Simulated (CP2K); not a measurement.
# doublet C2H6FGeN+, run twice

Wanted: energy and gradient of doublet C2H6FGeN+, GFN2-xTB.

The calculation is run with CP2K 2026.2.

## 1. Starting point

C2H6FGeN+: 11 atoms, total charge +1, spin state doublet. As SMILES of the parent species, `C=N[CH](F)[GeH3]`. Geometry: a rough force-field guess. This is one conformer, not always the lowest. That shape belongs to the parent species and isn't relaxed for this state.

Bond lengths: C1–N2 1.222 Å, N2–C3 1.431 Å, C3–F4 1.460 Å, C3–Ge5 1.961 Å, C1–H6 1.127 Å, C1–H7 1.104 Å, C3–H8 1.074 Å, Ge5–H9 1.609 Å, Ge5–H10 1.523 Å, Ge5–H11 1.542 Å. Some angles: C1–N2–C3 121.0°, N2–C3–F4 109.9°, N2–C3–Ge5 111.4°, F4–C3–Ge5 104.8°, N2–C1–H6 122.0°, N2–C1–H7 123.2°, N2–C3–H8 114.6°, F4–C3–H8 107.6°, Ge5–C3–H8 108.1°, C3–Ge5–H9 108.5°.

## 2. The input as first written

Contents of qs.inp:

```
&GLOBAL
    PROJECT_NAME qs
    RUN_TYPE ENERGY_FORCE
    PRINT_LEVEL MEDIUM
&END GLOBAL

&FORCE_EVAL
    METHOD Quickstep
    &DFT
        CHARGE 1
        ! Quickstep
        &QS
            METHOD XTB
            EPS_DEFAULT 1.0E-10
            &XTB
                GFN_TYPE TBLITE
                &TBLITE
                    METHOD GFN2
                &END TBLITE
                CHECK_ATOMIC_CHARGES F
            &END XTB
        &END QS
        &POISSON
            PERIODIC NONE
            POISSON_SOLVER ANALYTIC
        &END POISSON
        &SCF
            SCF_GUESS ATOMIC
            EPS_SCF 1.0E-06
            MAX_SCF 150
            ADDED_MOS 2
            &DIAGONALIZATION
                ALGORITHM STANDARD
            &END DIAGONALIZATION
            &MIXING
                METHOD DIRECT_P_MIXING
                ALPHA 0.4
            &END MIXING
        &END SCF
        ! extra output
        &PRINT
            &MOMENTS
                PERIODIC F
                REFERENCE COM
                MAX_MOMENT 1
            &END MOMENTS
            &MO ON
                ENERGIES T
                OCCUPATION_NUMBERS T
                NDIGITS 6
                &EACH
                    QS_SCF 0
                &END EACH
                ADD_LAST NUMERIC
            &END MO
            &HIRSHFELD OFF
            &END HIRSHFELD
        &END PRINT
    &END DFT
    &SUBSYS
        ! box in angstrom
        &CELL
            ABC 20.9 19.2 18.9
            PERIODIC NONE
        &END CELL
        &COORD
            UNIT bohr
            C     -3.3601220    -0.2057912     1.2589355
            N     -1.3099581    -0.9458079     2.0223849
            C      0.6538452    -1.6289439     0.2936634
            F      2.6985289    -2.8901471     1.6487860
            Ge     2.2245856     1.3670279    -1.2183064
            H     -4.9068629     0.4051573     2.5887358
            H     -3.7906016     0.0873053    -0.7621265
            H      0.0640617    -2.8591556    -1.2096137
            H      3.2448487     3.1552757     1.0179955
            H      4.4289511     0.5924291    -2.8999737
            H      0.1765004     2.8149360    -2.7013635
        &END COORD
        &TOPOLOGY
            &CENTER_COORDINATES
            &END CENTER_COORDINATES
        &END TOPOLOGY
    &END SUBSYS
    &PRINT
        &FORCES ON
        &END FORCES
    &END PRINT
&END FORCE_EVAL
```

Command:

```sh
$ OMP_NUM_THREADS=1 cp2k.psmp qs.inp > qs.out
```

Log:

```text
CP2K| version string:                                       CP2K version 2026.2
[...]
 GLOBAL| Method name                                                        CP2K
[...]
 GLOBAL| Run type                                                   ENERGY_FORCE
[...]
                             - Atoms:                                         11
[...]
                             - Spherical basis functions:                     31
[...]
 Number of electrons:                                                         29
[...]
  *** SCF run converged in    26 steps ***
[...]
  Fermi energy:                                                -0.62697297417168
[...]
 TB_DIPOLE| Moment [Debye]         -4.77880080       1.37787280      -1.17269261
 TB_DIPOLE| Derivative [a.u.]       0.00000000       0.00000000       0.00000000
[...]
 ENERGY| Total FORCE_EVAL ( QS ) energy [hartree]            -16.343410498441589
 FORCES| Atomic forces [hartree/bohr]
 FORCES|   Atom     x               y               z               |f|
 FORCES|      1 -4.29664509E-02  2.17361027E-02  6.48099269E-03   4.85857729E-02
 FORCES|      2  4.01133792E-02 -1.20268362E-02 -2.14268564E-02   4.70408137E-02
 FORCES|      3  1.48004516E-02 -3.53676938E-02  5.69187757E-02   6.86270658E-02
 FORCES|      4 -3.63890574E-02  2.82781811E-02 -2.75581327E-02   5.36960865E-02
 FORCES|      5  2.64693933E-02  4.79924662E-02  2.17454236E-03   5.48510185E-02
 FORCES|      6  1.43431651E-02 -1.24897965E-02 -1.04555215E-02   2.17034405E-02
 FORCES|      7 -1.82936276E-03  4.31506455E-03  3.20884658E-03   5.68005692E-03
 FORCES|      8 -3.85944983E-03 -1.68812643E-02 -3.75049526E-03   1.77183141E-02
 FORCES|      9 -7.96057826E-03 -1.38379381E-02 -1.60719891E-02   2.26532155E-02
 FORCES|     10 -4.08375265E-03 -4.32983286E-03  4.65817684E-03   7.55798252E-03
 FORCES|     11  1.36226266E-03 -7.38845263E-03  5.82166084E-03   9.50456347E-03
 FORCES| Sum     1.82362805E-16 -3.46944695E-18  2.21177243E-16
 FORCES| Total atomic force                                       2.86683803E-16
[...]
```

It took 0.26 s on 1 thread of Arm Neoverse V2, shared host.

## 3. Reading the log

The program ended normally, but the settings are unsound, so its numbers aren't properties of the molecule.

The fault: the electron count doesn't fit the spin or reference typed: an even count needs an odd multiplicity, an odd count an even one. 

## 4. Try two

Contents of run.inp:

```
&GLOBAL
  PROJECT run
  RUN_TYPE ENERGY_FORCE
  PRINT_LEVEL MEDIUM
&END GLOBAL

&FORCE_EVAL
  METHOD QUICKSTEP
  &DFT
    CHARGE 1
    MULTIPLICITY 2
    LSD T
    # Quickstep
    &QS
      METHOD XTB
      EPS_DEFAULT 1.0E-10
      &XTB
        GFN_TYPE TBLITE
        &TBLITE
          METHOD GFN2
        &END TBLITE
        CHECK_ATOMIC_CHARGES F
      &END XTB
    &END QS
    &POISSON
      PERIODIC NONE
      POISSON_SOLVER ANALYTIC
    &END POISSON
    &SCF
      SCF_GUESS ATOMIC
      EPS_SCF 1.0E-06
      MAX_SCF 150
      ADDED_MOS 8
      &DIAGONALIZATION
        ALGORITHM STANDARD
      &END DIAGONALIZATION
      &MIXING
        METHOD DIRECT_P_MIXING
        ALPHA 0.4
      &END MIXING
      &SMEAR ON
        METHOD FERMI_DIRAC
        ELECTRONIC_TEMPERATURE [K] 300
      &END SMEAR
    &END SCF
    &PRINT
      &MOMENTS
        PERIODIC F
        REFERENCE COM
        MAX_MOMENT 1
      &END MOMENTS
      &MO ON
        ENERGIES T
        OCCUPATION_NUMBERS T
        NDIGITS 6
        &EACH
          QS_SCF 0
        &END EACH
        ADD_LAST NUMERIC
      &END MO
      &HIRSHFELD OFF
      &END HIRSHFELD
    &END PRINT
  &END DFT
  &SUBSYS
    # box in angstrom
    &CELL
      ABC 20.9 19.2 18.9
      PERIODIC NONE
    &END CELL
    &COORD
      UNIT bohr
      C     -3.3601220    -0.2057912     1.2589355
      N     -1.3099581    -0.9458079     2.0223849
      C      0.6538452    -1.6289439     0.2936634
      F      2.6985289    -2.8901471     1.6487860
      Ge     2.2245856     1.3670279    -1.2183064
      H     -4.9068629     0.4051573     2.5887358
      H     -3.7906016     0.0873053    -0.7621265
      H      0.0640617    -2.8591556    -1.2096137
      H      3.2448487     3.1552757     1.0179955
      H      4.4289511     0.5924291    -2.8999737
      H      0.1765004     2.8149360    -2.7013635
    &END COORD
    &TOPOLOGY
      &CENTER_COORDINATES
      &END CENTER_COORDINATES
    &END TOPOLOGY
  &END SUBSYS
  # extra output
  &PRINT
    &FORCES ON
    &END FORCES
  &END PRINT
&END FORCE_EVAL
```

Command:

```sh
$ OMP_NUM_THREADS=1 cp2k.psmp run.inp > run.out
```

Log:

```text
CP2K| version string:                                       CP2K version 2026.2
[...]
 GLOBAL| Method name                                                        CP2K
[...]
 GLOBAL| Run type                                                   ENERGY_FORCE
[...]
                             - Atoms:                                         11
[...]
                             - Spherical basis functions:                     31
[...]
 Number of electrons:                                                         15
[...]
  *** SCF run converged in    21 steps ***
[...]
  Fermi energy:                                                -0.62507524401243
[...]
 TB_DIPOLE| Moment [Debye]         -4.87070480       1.37959192      -1.11539453
 TB_DIPOLE| Derivative [a.u.]       0.00000000       0.00000000       0.00000000
[...]
 ENERGY| Total FORCE_EVAL ( QS ) energy [hartree]            -16.344862971296632
 FORCES| Atomic forces [hartree/bohr]
 FORCES|   Atom     x               y               z               |f|
 FORCES|      1 -4.29078115E-02  2.17988869E-02  8.00877221E-03   4.87894680E-02
 FORCES|      2  3.80447175E-02 -1.26882448E-02 -2.29863565E-02   4.62251519E-02
 FORCES|      3  1.72767870E-02 -3.33581145E-02  5.64530903E-02   6.78100477E-02
 FORCES|      4 -3.62978760E-02  2.73929235E-02 -2.71132510E-02   5.29437101E-02
 FORCES|      5  2.53579271E-02  4.71470359E-02  1.50159522E-03   5.35548527E-02
 FORCES|      6  1.44085077E-02 -1.21205015E-02 -1.05536380E-02   2.15845066E-02
 FORCES|      7 -1.75363766E-03  3.89438843E-03  3.27858793E-03   5.38429616E-03
 FORCES|      8 -4.17257708E-03 -1.69784593E-02 -3.27627499E-03   1.77879863E-02
 FORCES|      9 -7.76762582E-03 -1.37759482E-02 -1.58233604E-02   2.23716672E-02
 FORCES|     10 -4.08708868E-03 -3.99497941E-03  4.65841922E-03   7.37326413E-03
 FORCES|     11  1.89867751E-03 -7.31698708E-03  5.85241611E-03   9.56002357E-03
 FORCES| Sum     1.07986536E-16  6.07153217E-17 -3.71230824E-16
 FORCES| Total atomic force                                       3.91356317E-16
[...]
```

Wall time 0.28 s (1 thread of Arm Neoverse V2, shared host).

## 5. Results

Level: GFN2-xTB.

| quantity | value |
| --- | --- |
| total energy | -16.34486 Eh |
| HOMO energy (highest over α and β) | -17.08 eV |
| LUMO energy (lowest over α and β) | -16.94 eV |
| largest force on an atom | 3.487 eV/Å |

What this shows: Mulliken charges run from -0.14 on F4 to +0.20 on H6.
